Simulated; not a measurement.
Working through a search for lower mean-field states of GeH5OSb, SMILES [OH][GeH2][SbH2]

Computed with the DFT code, driven from Python.

Typed at the interpreter:
```pycon
>>> import dft as az
>>> import numpy as np
>>> config = {
...     "basis": "def2-SVP",
...     "functional": "pbe",
... }
>>> geometry = (
...     az.Crystal.molecule()
...     .atom("O", (-1.889, 0.5029, -0.4616))
...     .atom("Ge", (-0.2471, 0.7389, 0.0662))
...     .atom("Sb", (1.0612, -1.4131, -0.5029))
...     .atom("H", (-1.7943, 0.3723, -1.4471))
...     .atom("H", (0.3997, 1.9429, -0.6796))
...     .atom("H", (-0.2142, 1.0006, 1.5963))
...     .atom("H", (0.3235, -2.2955, 0.8125))
...     .atom("H", (2.4524, -0.9061, 0.5604))
... )
>>> symbols = [site.symbol for site in geometry.cartesian_sites]
>>> start = np.array([site.position_ang for site in geometry.cartesian_sites])
>>> for factor in [1.0, 1.5]:
...     xyz = (start - start.mean(axis=0)) * factor
...     scaled = az.Crystal.molecule()
...     for symbol, place in zip(symbols, xyz):
...         scaled = scaled.atom(symbol, place.tolist())
...     calculation = (
...         scaled.calculation()
...         .basis(gaussian=config["basis"])
...         .functional(config["functional"])
...         .spin("collinear")
...     )
...     for search in ("off", "standard"):
...         try:
...             report = calculation.scf(lower_state_search=search).run(threads=1, backend="cpu").report
...         except az.DftError as error:
...             print(f"x{factor} search {search}: {type(error).__name__}")
...             continue
...         state = report["mean_field"]["state"]
...         print(f"all distances x{factor}, search {search:8s} E = {report['free_energy_ev']:.5f} eV  <S^2> = {abs(state['spin_squared']):.3f}  other states met: {len(report['mean_field']['others'])}")
...
all distances x1.0, search off      E = -65164.47540 eV  <S^2> = 0.000  other states met: 0
all distances x1.0, search standard E = -65164.47540 eV  <S^2> = 0.000  other states met: 0
all distances x1.5, search off      E = -65151.69280 eV  <S^2> = 0.000  other states met: 0
all distances x1.5, search standard E = -65151.81116 eV  <S^2> = 0.936  other states met: 12
```

Total energies depend on the basis set; only differences at equal settings carry meaning. The count of other states can hold repeated and symmetry-equivalent ends of the search; scaling all distances is a test, and for more than two atoms no physical path. The geometry comes from a force field and isn't relaxed at this level. def2 sets replace the cores of elements past krypton by effective core potentials. The expectation value of S² is noticeably off S(S+1) in at least one run, so that state is spin-contaminated. The whole script took 39 s on 1 thread of Arm Neoverse V1 (shared host), peak memory 0.28 GiB.
